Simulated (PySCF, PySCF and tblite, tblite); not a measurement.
# C4H8S2Se: a path driven as rotation about a bond, and NMR exchange

Aim: the barrier and rate of rotation about a bond in C4H8S2Se (`C=C(SSC)[Se]C`), and what it does to NMR lines.

Computed with tblite 0.8.0 (tight binding) and PySCF 2.14.0 (DFT, with response routines of our own); each step states its level. Atoms count from 0 throughout.

### Step 1. The starting structure

15 atoms, charge 0, multiplicity 1; geometry from: force field or distance geometry start.

Bonds of the start (Å): C0–C1 1.33, C0–H7 1.09, C0–H8 1.08, C1–S2 1.79, C1–Se5 1.93, C4–H10 1.10, C4–H11 1.11, C4–H9 1.11, C6–H12 1.12, C6–H13 1.11, C6–H14 1.10, S2–S3 2.14, S3–C4 1.82, Se5–C6 1.94.

### Step 2. GFN2-xTB relaxation, start minimum

What the job is given:

```
{"job": {"xc": "GFN2-xTB", "basis": "xTB", "kind": "relax"}, "charge": 0, "multiplicity": 1}
C      0.508300     2.025000     1.453200
C      0.916900     1.026000     0.676900
S      1.280600     1.302200    -1.048900
S     -0.702400     0.794500    -1.679900
C     -0.193200    -0.848600    -2.278500
Se     1.288700    -0.700000     1.467600
C     -0.594800    -1.159200     1.581900
H      0.330500     1.880900     2.518400
H      0.328300     3.007600     1.030200
H     -1.092200    -1.399100    -2.633400
H      0.293300    -1.432500    -1.480900
H      0.509600    -0.728300    -3.132200
H     -0.699900    -2.167100     2.051700
H     -1.121900    -0.424300     2.218200
H     -1.056200    -1.169100     0.579100
```

The run is started by

```
$ OMP_NUM_THREADS=1 python ens_run.py task.json out
```

The driver reads the study from task.json and runs its stages one after another.

Standard output:

```text
step      E/eV     max force
  0    -605.78728    1.391
  1    -605.89677    1.013
  2    -605.95438    0.565
  3    -605.96573    0.383
  4    -605.97487    0.292
  5    -605.98395    0.249
  6    -605.99034    0.193
  7    -605.99688    0.252
  8    -606.00155    0.232
  9    -606.00685    0.218
 10    -606.01263    0.224
 11    -606.01782    0.153
 12    -606.02113    0.157
 13    -606.02375    0.138
 14    -606.02687    0.165
 15    -606.03010    0.167
 16    -606.03227    0.129
 17    -606.03332    0.075
 18    -606.03405    0.086
 19    -606.03503    0.096
 20    -606.03627    0.123
 21    -606.03747    0.106
 22    -606.03838    0.072
 23    -606.03914    0.079
 24    -606.03993    0.095
 25    -606.04087    0.119
 26    -606.04188    0.110
 27    -606.04275    0.087
 28    -606.04346    0.070
 29    -606.04414    0.097
 30    -606.04495    0.094
 31    -606.04600    0.105
 32    -606.04732    0.093
 33    -606.04884    0.108
 34    -606.05046    0.141
 35    -606.05216    0.116
 36    -606.05394    0.107
 37    -606.05581    0.105
 38    -606.05770    0.117
 39    -606.05950    0.125
 40    -606.06108    0.096
 41    -606.06226    0.102
 42    -606.06320    0.109
 43    -606.06406    0.083
 44    -606.06468    0.066
 45    -606.06506    0.065
 46    -606.06533    0.062
 47    -606.06574    0.060
 48    -606.06647    0.079
 49    -606.06800    0.098
 50    -606.06997    0.149
 51    -606.07324    0.192
 52    -606.07660    0.198
 53    -606.08015    0.164
 54    -606.08403    0.152
 55    -606.08549    0.209
 56    -606.08826    0.160
 57    -606.09003    0.098
 58    -606.09239    0.105
 59    -606.09386    0.110
 60    -606.09716    0.173
 61    -606.10062    0.173
 62    -606.10419    0.176
 63    -606.10713    0.125
 64    -606.10817    0.181
 65    -606.10578    0.335
 66    -606.11207    0.111
 67    -606.11339    0.097
 68    -606.11589    0.165
 69    -606.11769    0.150
 70    -606.11996    0.092
 71    -606.12238    0.079
 72    -606.12412    0.113
 73    -606.12544    0.101
 74    -606.12689    0.074
 75    -606.12738    0.059
 76    -606.12782    0.051
 77    -606.12845    0.066
 78    -606.12932    0.084
 79    -606.12999    0.062
 80    -606.13065    0.072
 81    -606.13153    0.080
 82    -606.13280    0.101
 83    -606.13430    0.125
 84    -606.13577    0.104
 85    -606.13693    0.077
 86    -606.13778    0.064
 87    -606.13843    0.062
 88    -606.13895    0.059
 89    -606.13934    0.038
 90    -606.13964    0.045
 91    -606.13988    0.050
 92    -606.14008    0.052
 93    -606.14028    0.035
 94    -606.14046    0.033
 95    -606.14062    0.041
 96    -606.14078    0.042
 97    -606.14094    0.040
 98    -606.14115    0.033
 99    -606.14145    0.059
100    -606.14182    0.074
101    -606.14226    0.074
102    -606.14271    0.058
103    -606.14327    0.043
104    -606.14394    0.055
105    -606.14493    0.083
106    -606.14589    0.091
107    -606.14707    0.082
108    -606.14758    0.081
109    -606.14821    0.064
110    -606.14868    0.053
111    -606.14931    0.054
112    -606.14984    0.059
113    -606.15026    0.042
114    -606.15044    0.059
115    -606.15068    0.046
116    -606.15080    0.029
117    -606.15093    0.022
118    -606.15107    0.027
119    -606.15118    0.032
120    -606.15134    0.032
121    -606.15150    0.038
122    -606.15170    0.034
123    -606.15193    0.036
124    -606.15212    0.036
125    -606.15213    0.060
126    -606.15240    0.036
127    -606.15251    0.031
128    -606.15276    0.037
129    -606.15300    0.058
130    -606.15345    0.073
131    -606.15408    0.068
132    -606.15493    0.076
133    -606.15527    0.127
134    -606.15452    0.244
135    -606.15727    0.077
136    -606.15827    0.072
137    -606.16072    0.163
138    -606.16259    0.213
139    -606.16466    0.069
140    -606.16561    0.093
141    -606.16678    0.052
142    -606.16726    0.052
143    -606.16767    0.064
144    -606.16822    0.073
145    -606.16874    0.070
146    -606.16932    0.062
147    -606.16977    0.047
148    -606.17015    0.048
149    -606.17053    0.049
150    -606.17102    0.059
151    -606.17162    0.092
152    -606.17230    0.064
153    -606.17308    0.091
154    -606.17411    0.091
155    -606.17536    0.105
156    -606.17672    0.112
157    -606.17792    0.104
158    -606.17906    0.093
159    -606.18001    0.141
160    -606.18099    0.184
161    -606.18188    0.120
162    -606.18264    0.100
163    -606.18358    0.059
164    -606.18448    0.064
165    -606.18511    0.116
166    -606.18557    0.053
167    -606.18604    0.086
168    -606.18651    0.083
169    -606.18699    0.087
170    -606.18743    0.050
171    -606.18779    0.051
172    -606.18820    0.080
173    -606.18861    0.057
174    -606.18908    0.044
175    -606.18943    0.048
176    -606.18973    0.057
177    -606.19002    0.061
178    -606.19045    0.050
179    -606.19070    0.056
180    -606.19104    0.049
181    -606.19143    0.044
182    -606.19181    0.041
183    -606.19197    0.028
184    -606.19209    0.027
185    -606.19217    0.025
186    -606.19225    0.025
187    -606.19230    0.035
188    -606.19239    0.018
189    -606.19244    0.010
190    -606.19249    0.014
191    -606.19253    0.017
192    -606.19260    0.022
193    -606.19265    0.019
194    -606.19269    0.013
195    -606.19273    0.016
196    -606.19276    0.015
197    -606.19279    0.013
198    -606.19282    0.011
199    -606.19284    0.010
200    -606.19286    0.011
201    -606.19288    0.015
202    -606.19291    0.016
203    -606.19295    0.017
204    -606.19300    0.015
205    -606.19304    0.019
206    -606.19309    0.013
207    -606.19314    0.014
208    -606.19319    0.014
209    -606.19323    0.020
210    -606.19327    0.018
211    -606.19332    0.020
212    -606.19337    0.021
213    -606.19342    0.019
214    -606.19347    0.020
215    -606.19351    0.013
216    -606.19353    0.014
217    -606.19355    0.017
218    -606.19357    0.019
219    -606.19360    0.020
220    -606.19362    0.014
221    -606.19365    0.016
222    -606.19369    0.021
223    -606.19374    0.022
224    -606.19381    0.022
225    -606.19386    0.016
226    -606.19389    0.015
227    -606.19392    0.014
228    -606.19394    0.016
229    -606.19395    0.010
230    -606.19396    0.009
231    -606.19397    0.010
232    -606.19398    0.009
233    -606.19399    0.007
234    -606.19400    0.007
235    -606.19401    0.009
236    -606.19402    0.009
237    -606.19402    0.005
238    -606.19403    0.004
239    -606.19403    0.003
240    -606.19403    0.004
241    -606.19403    0.002
```

Relaxing gained 0.407 eV and moved the atoms by 1.35 Å on average (rms).

### Step 3. Relaxed scan, rotation

What the job is given:

```
{"job": {"xc": "GFN2-xTB", "basis": "xTB", "coordinate": [["t", [1, 2, 3, 4], 1.0]], "kind": "drive"}, "charge": 0, "multiplicity": 1}
C      1.347210     1.738004     0.876912
C      0.416083     0.798402     0.783573
S     -0.946356     1.008250    -0.358417
S     -0.895080    -0.737448    -1.400529
C      0.471046    -0.432453    -2.563040
Se     0.513591    -0.826765     1.806751
C     -1.391340    -1.115102     2.121595
H      2.152224     1.650919     1.588118
H      1.320867     2.619386     0.258656
H      0.548529    -1.321859    -3.179027
H      1.390297    -0.280341    -2.004276
H      0.238554     0.433835    -3.174416
H     -1.464433    -1.924093     2.843581
H     -1.823351    -0.205087     2.530712
H     -1.882255    -1.397659     1.193204
```

Standard output:

```text
point  coordinate     E/eV
  0    -64.200     -606.17536
  1    -49.600     -606.11534
  2    -34.700     -606.02655
  3    -19.500     -605.93657
  4     -4.100     -605.87590
  5     11.500     -605.87870
  6     26.800     -605.93219
  7     42.000     -606.02641
  8     56.800     -606.11026
  9     71.500     -606.16200
 10     86.200     -606.17821
 11    100.900     -606.16309
```

Hardware: 1 thread of Arm Neoverse N1, shared host.

The highest point is number 4, 6.9 kcal/mol above the first.

### Step 4. Nudged elastic band, leg 1

Changed since step 3:

```diff
@@ -1,2 +1,2 @@
-{"job": {"xc": "GFN2-xTB", "basis": "xTB", "coordinate": [["t", [1, 2, 3, 4], 1.0]], "kind": "drive"}, "charge": 0, "multiplicity": 1}
+{"job": {"xc": "GFN2-xTB", "basis": "xTB", "kind": "neb"}, "charge": 0, "multiplicity": 1}
 C      1.347210     1.738004     0.876912
```

Standard output:

```text
image   E - E0 / eV
  0       0.0000
  1       0.0723
  2       0.3229
  3       0.1382
  4       0.0258
  5      -0.0036
  6      -0.0140
```

Hardware: 1 thread of Arm Neoverse N1, shared host.

The highest point is number 2, 7.4 kcal/mol above the first.

### Step 5. Saddle search, leg 1

What the job is given:

```
{"job": {"xc": "GFN2-xTB", "basis": "xTB", "kind": "saddle"}, "charge": 0, "multiplicity": 1}
C      1.301164     1.826225     0.348715
C      0.323399     0.954944     0.569853
S     -1.282552     1.234087    -0.130665
S     -1.232765     0.190831    -1.965637
C      0.431908    -0.522825    -2.062575
Se     0.610942    -0.588742     1.692935
C     -1.212380    -1.270178     1.812462
H      2.272388     1.696725     0.799807
H      1.151503     2.689189    -0.277748
H      0.495087    -0.925334    -3.068871
H      0.541325    -1.321389    -1.332980
H      1.190946     0.241133    -1.917752
H     -1.169778    -2.141135     2.461728
H     -1.854013    -0.506797     2.245428
H     -1.567173    -1.556736     0.825300
```

Standard output:

```text
step      E/eV     max force
  0    -605.87118   0.0316
  1    -605.87190   0.0933
  2    -605.87150   0.0217
  3    -605.87201   0.0405
  4    -605.87194   0.0260
  5    -605.87198   0.0323
  6    -605.87206   0.0014
lowest wavenumbers (cm-1): -101.8 33.2 40.7 121.4 146.0 168.4
```

Hardware: 1 thread of Arm Neoverse N1, shared host.

Point group C1; 1 imaginary mode, 102i cm⁻¹, carried by S3, C4, S2. It was not shown to link both ends.

### Step 6. Saddle search, leg 1

What the job is given:

```
{"job": {"xc": "GFN2-xTB", "basis": "xTB", "kind": "saddle"}, "charge": 0, "multiplicity": 1}
C      1.291698     1.801638     0.364702
C      0.329268     0.908490     0.553451
S     -1.284573     1.178690    -0.131976
S     -1.254479     0.125763    -1.959718
C      0.440598    -0.500133    -2.111333
Se     0.636913    -0.672381     1.626442
C     -1.212362    -1.243670     1.854214
H      2.262241     1.670834     0.817356
H      1.129038     2.683545    -0.231483
H      0.433038    -1.086701    -3.024563
H      0.694307    -1.134698    -1.266836
H      1.141799     0.324538    -2.201664
H     -1.194051    -2.110860     2.508351
H     -1.774772    -0.434125     2.312954
H     -1.638662    -1.510929     0.890102
```

Standard output:

```text
step      E/eV     max force
  0    -605.87590   0.1261
  1    -605.87331   0.0842
  2    -605.86964   0.1428
  3    -605.87056   0.1837
  4    -605.86726   0.2325
  5    -605.87256   0.0296
  6    -605.87200   0.0311
  7    -605.87206   0.0058
  8    -605.87206   0.0036
lowest wavenumbers (cm-1): -101.9 33.1 40.6 121.4 145.2 169.6
```

Hardware: 1 thread of Arm Neoverse N1, shared host.

Point group C1; 1 imaginary mode, 102i cm⁻¹, carried by S3, C4, S2. It was not shown to link both ends.

### Step 7. Shieldings, start: revPBE/pcSseg-1

What the job is given:

```
{"job": {"kind": "nmr", "xc": "revPBE", "basis": "pcSseg-1", "pop": false}, "charge": 0, "multiplicity": 1}
C      1.347210     1.738004     0.876912
C      0.416083     0.798402     0.783573
S     -0.946356     1.008250    -0.358417
S     -0.895080    -0.737448    -1.400529
C      0.471046    -0.432453    -2.563040
Se     0.513591    -0.826765     1.806751
C     -1.391340    -1.115102     2.121595
H      2.152224     1.650919     1.588118
H      1.320867     2.619386     0.258656
H      0.548529    -1.321859    -3.179027
H      1.390297    -0.280341    -2.004276
H      0.238554     0.433835    -3.174416
H     -1.464433    -1.924093     2.843581
H     -1.823351    -0.205087     2.530712
H     -1.882255    -1.397659     1.193204
```

Standard output:

```text
coarse grid: 60464 points
cycle   1  E = -3354.3802779888  dE = -4.182e-01  |g| = 9.449e-01  |ddm| = 3.980e+00
cycle   2  E = -3354.2552468284  dE =  1.250e-01  |g| = 1.021e+00  |ddm| = 1.209e+00
cycle   3  E = -3354.4145302203  dE = -1.593e-01  |g| = 3.962e-01  |ddm| = 1.241e+00
cycle   4  E = -3354.4563615868  dE = -4.183e-02  |g| = 1.427e-01  |ddm| = 6.237e-01
cycle   5  E = -3354.4614659279  dE = -5.104e-03  |g| = 5.234e-02  |ddm| = 1.952e-01
cycle   6  E = -3354.4621574437  dE = -6.915e-04  |g| = 1.307e-02  |ddm| = 5.982e-02
cycle   7  E = -3354.4621949563  dE = -3.751e-05  |g| = 6.971e-03  |ddm| = 2.511e-02
cycle   8  E = -3354.4622085751  dE = -1.362e-05  |g| = 1.386e-03  |ddm| = 9.671e-03
cycle   9  E = -3354.4622091106  dE = -5.355e-07  |g| = 2.721e-04  |ddm| = 2.025e-03
final grid: 124376 points
cycle  10  E = -3354.4622857419  dE = -1.215e-07  |g| = 5.621e-04  |ddm| = 2.994e-03
cycle  11  E = -3354.4622854841  dE =  2.577e-07  |g| = 1.105e-03  |ddm| = 1.819e-03
cycle  12  E = -3354.4622858213  dE = -3.372e-07  |g| = 1.889e-04  |ddm| = 1.230e-03
cycle  13  E = -3354.4622858309  dE = -9.568e-09  |g| = 2.490e-05  |ddm| = 1.995e-04
cycle  14  E = -3354.4622858310  dE = -1.355e-10  |g| = 1.106e-05  |ddm| = 4.591e-05
converged SCF energy = -3354.4622858310

GIAO shielding tensors (ppm)
atom      isotropic    diamagn.    paramagn.     s11        s22        s33       span
  0 C       60.651     250.221    -189.570    -43.343     84.313    140.983    184.325
  1 C       19.562     261.922    -242.361    -57.090     28.445     87.330    144.421
  2 S      337.570    1057.525    -719.955    182.980    304.989    524.741    341.761
  3 S      423.425    1057.142    -633.717    278.113    320.631    671.533    393.419
  4 C      155.888     250.907     -95.019    128.335    155.680    183.650     55.316
  5 Se    1423.693    2997.622   -1573.929   1036.999   1234.587   1999.494    962.496
  6 C      162.959     247.191     -84.232    144.581    163.470    180.826     36.246
  7 H       25.816      30.522      -4.707     21.105     23.894     32.448     11.343
  8 H       25.572      31.073      -5.501     20.969     24.667     31.081     10.112
  9 H       29.867      29.079       0.788     24.875     26.303     38.423     13.548
 10 H       29.263      31.344      -2.081     23.843     29.444     34.503     10.660
 11 H       29.572      29.663      -0.091     24.822     27.189     36.705     11.883
 12 H       30.188      27.835       2.352     24.666     26.656     39.241     14.575
 13 H       29.435      29.123       0.312     24.520     26.267     37.519     12.998
 14 H       29.303      30.414      -1.111     22.891     30.345     34.673     11.783
```

Wall time 67 s (1 thread of Arm Neoverse N1, shared host); peak memory 0.74 GiB.

This run: HOMO -4.99 eV, LUMO -1.66 eV; dipole 0.84 D.

### Step 8. Shieldings, saddle of leg 1: revPBE/pcSseg-1

What the job is given:

```
{"job": {"kind": "nmr", "xc": "revPBE", "basis": "pcSseg-1", "pop": false}, "charge": 0, "multiplicity": 1}
C      1.304703     1.835694     0.339456
C      0.326499     0.970264     0.576050
S     -1.293041     1.236154    -0.098801
S     -1.218720     0.261793    -1.970039
C      0.413640    -0.526071    -2.017408
Se     0.618813    -0.577533     1.694132
C     -1.197722    -1.284498     1.767706
H      2.284336     1.695209     0.769065
H      1.150064     2.703360    -0.279356
H      0.453206    -1.012993    -2.986619
H      0.506169    -1.265813    -1.226454
H      1.198003     0.221985    -1.941808
H     -1.160559    -2.157407     2.414349
H     -1.857211    -0.529259     2.187932
H     -1.528181    -1.570884     0.771794
```

Standard output:

```text
coarse grid: 60464 points
cycle   1  E = -3354.3646222732  dE = -4.497e-01  |g| = 9.465e-01  |ddm| = 3.977e+00
cycle   2  E = -3354.2250495521  dE =  1.396e-01  |g| = 1.048e+00  |ddm| = 1.275e+00
cycle   3  E = -3354.3850211779  dE = -1.600e-01  |g| = 4.401e-01  |ddm| = 1.374e+00
cycle   4  E = -3354.4395931798  dE = -5.457e-02  |g| = 1.477e-01  |ddm| = 7.027e-01
cycle   5  E = -3354.4452837688  dE = -5.691e-03  |g| = 5.769e-02  |ddm| = 2.048e-01
cycle   6  E = -3354.4461378059  dE = -8.540e-04  |g| = 1.342e-02  |ddm| = 6.770e-02
cycle   7  E = -3354.4461695073  dE = -3.170e-05  |g| = 9.508e-03  |ddm| = 2.610e-02
cycle   8  E = -3354.4461943894  dE = -2.488e-05  |g| = 1.152e-03  |ddm| = 1.092e-02
cycle   9  E = -3354.4461947374  dE = -3.480e-07  |g| = 4.154e-04  |ddm| = 1.845e-03
final grid: 124376 points
cycle  10  E = -3354.4461246789  dE = -2.071e-07  |g| = 8.605e-04  |ddm| = 4.823e-03
cycle  11  E = -3354.4461240084  dE =  6.705e-07  |g| = 1.792e-03  |ddm| = 3.167e-03
cycle  12  E = -3354.4461248623  dE = -8.538e-07  |g| = 2.448e-04  |ddm| = 2.186e-03
cycle  13  E = -3354.4461248784  dE = -1.615e-08  |g| = 3.686e-05  |ddm| = 2.746e-04
cycle  14  E = -3354.4461248788  dE = -3.556e-10  |g| = 1.412e-05  |ddm| = 6.938e-05
converged SCF energy = -3354.4461248788

GIAO shielding tensors (ppm)
atom      isotropic    diamagn.    paramagn.     s11        s22        s33       span
  0 C       50.000     251.411    -201.411    -61.125     74.833    136.291    197.416
  1 C       29.937     259.698    -229.761    -58.485     49.703     98.592    157.078
  2 S      431.241    1056.547    -625.306    268.911    424.997    599.816    330.905
  3 S      431.973    1055.117    -623.144    219.729    367.909    708.282    488.553
  4 C      162.147     250.304     -88.156    147.181    158.073    181.188     34.008
  5 Se    1239.265    2997.763   -1758.498    698.666   1096.311   1922.818   1224.152
  6 C      161.663     247.047     -85.384    138.929    169.692    176.368     37.439
  7 H       25.324      31.102      -5.777     21.215     23.577     31.181      9.966
  8 H       25.409      30.534      -5.126     20.203     23.978     32.045     11.841
  9 H       29.752      28.321       1.431     24.893     26.414     37.949     13.055
 10 H       28.824      30.924      -2.100     22.435     29.040     34.996     12.561
 11 H       29.002      30.725      -1.723     25.155     27.790     34.060      8.905
 12 H       30.062      27.907       2.155     24.717     26.674     38.794     14.077
 13 H       29.108      29.191      -0.083     24.455     26.406     36.463     12.007
 14 H       29.324      29.967      -0.643     23.635     29.019     35.317     11.681
```

Run time: 67 s. Hardware: 1 thread of Arm Neoverse N1, shared host; peak memory 0.75 GiB.

This run: HOMO -4.65 eV, LUMO -2.30 eV; dipole 1.68 D.

(Continued in part 2 of 2.)
